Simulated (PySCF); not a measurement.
**B2PLYP/SBKJC (core potential) run of SbH3 (SMILES [H][Sb]([H])[H])**

What is the energy change on altering one bond length of SbH3 at B2PLYP/SBKJC (core potential)? The job is set up through a Python script.

Program for the calculation: PySCF 2.14.0.

7 further runs of the same task are left out: 7 set aside as unsound or not needed.

### 1 Starting point

SbH3: 4 atoms, total charge 0, spin state singlet. As SMILES, `[H][Sb]([H])[H]`. Geometry: a GFN2-xTB relaxation, a rough one for these elements and not checked as a minimum.

Bond lengths: Sb1–H2 1.686 Å, Sb1–H3 1.685 Å, Sb1–H4 1.686 Å. Angles: H2–Sb1–H3 88.9°, H2–Sb1–H4 88.6°, H3–Sb1–H4 88.8°.

### 2 A single-point energy at B2PLYP/SBKJC (core potential)

Input file run.py:

```python
from pyscf import gto, dft, mp

system = gto.M(
    atom='''
Sb    -0.010186     0.013152     1.408432
H      2.575338    -0.058506    -0.450511
H     -1.240889     2.250928    -0.494012
H     -1.324263    -2.205575    -0.463909
''',
    basis='sbkjc',
    ecp={'Sb': 'sbkjc'},
    charge=0,
    max_memory=1860,
    verbose=3,
    unit='bohr',
    spin=0,
)

ks = dft.RKS(system, xc='0.53*HF + 0.47*B88, 0.73*LYP')
ks.conv_tol = 1e-10
ks.grids.level = 5
ks.kernel()
if not ks.converged:
    ks = ks.newton().run(ks.mo_coeff, ks.mo_occ)

pt = mp.MP2(ks).run()
etot = ks.e_tot + 0.27 * pt.e_corr
print('PT2 part  %.8f' % (0.27 * pt.e_corr))
print(f'total energy: {etot:.8f} hartree')
```

On the command line:

```console
$ OMP_NUM_THREADS=1 python run.py
```

Standard output:

```text
converged SCF energy = -7.10091412539314
E(RMP2) = -7.16656873378275  E_corr = -0.0656546083896053
E(SCS-RMP2) = -7.17743892275589  E_corr = -0.0765247973627439
PT2 part  -0.01772674
total energy: -7.11864087 hartree
```

Wall time 1.2 s (1 thread of Arm Neoverse V2, shared host); peak memory 0.17 GiB.

### 3 The distorted shape at the same level

Input file run.py:

```python
from pyscf import gto, dft, mp

mol = gto.M(
    atom=[
    ('Sb', (-0.279058, 0.014545, 0.942072)),
    ('H', (1.362810, -0.030960, -0.238400)),
    ('H', (-0.930318, 1.198725, -0.064658)),
    ('H', (-0.974438, -1.159555, -0.048728)),
],
    ecp={'Sb': 'sbkjc'},
    basis='sbkjc',
    verbose=3,
    max_memory=1860,
)

mf = dft.RKS(mol)
mf.xc = '0.53*HF + 0.47*B88, 0.73*LYP'
mf.conv_tol = 1e-10
mf.grids.level = 5
mf.kernel()
if not mf.converged:
    mf = mf.newton().run(mf.mo_coeff, mf.mo_occ)

pt = mp.MP2(mf).run()
energy = mf.e_tot + 0.27 * pt.e_corr
print('PT2 part  %.8f' % (0.27 * pt.e_corr))
print(f'total energy: {energy:.8f} hartree')
```

On the command line:

```console
$ OMP_NUM_THREADS=1 python run.py
```

Standard output:

```text
converged SCF energy = -7.0838091283518
E(RMP2) = -7.15594802708178  E_corr = -0.0721388987299857
E(SCS-RMP2) = -7.16786957663083  E_corr = -0.0840604482790345
PT2 part  -0.01947750
total energy: -7.10328663 hartree
```

Run time: 1.2 s. Hardware: 1 thread of Arm Neoverse V2, shared host; peak memory 0.17 GiB.

### 4 Outcome

At B2PLYP/SBKJC (core potential):

```
                                                          quantity        value
                                         first shape: total energy  -7.11864 Eh
                             first shape: dipole moment (SCF part)       0.49 D
                    first shape: HOMO energy (SCF part's orbitals)     -8.43 eV
                    first shape: LUMO energy (SCF part's orbitals)      1.22 eV
                  first shape: HOMO–LUMO gap (SCF part's orbitals)      9.65 eV
                                     distorted shape: total energy  -7.10329 Eh
                         distorted shape: dipole moment (SCF part)       0.69 D
                distorted shape: HOMO energy (SCF part's orbitals)     -8.50 eV
                distorted shape: LUMO energy (SCF part's orbitals)      0.25 eV
              distorted shape: HOMO–LUMO gap (SCF part's orbitals)      8.75 eV
energy change with the Sb1–H2 bond stretched from 1.686 to 2.023 Å     0.418 eV
```

**Reading.** With the Sb1–H2 bond stretched from 1.686 to 2.023 Å the energy rises by 0.42 eV (40.3 kJ/mol). The first shape isn't relaxed at this level, so the change isn't measured from a minimum. Mulliken charges (first shape) run from -0.11 on H2 to +0.34 on Sb1.
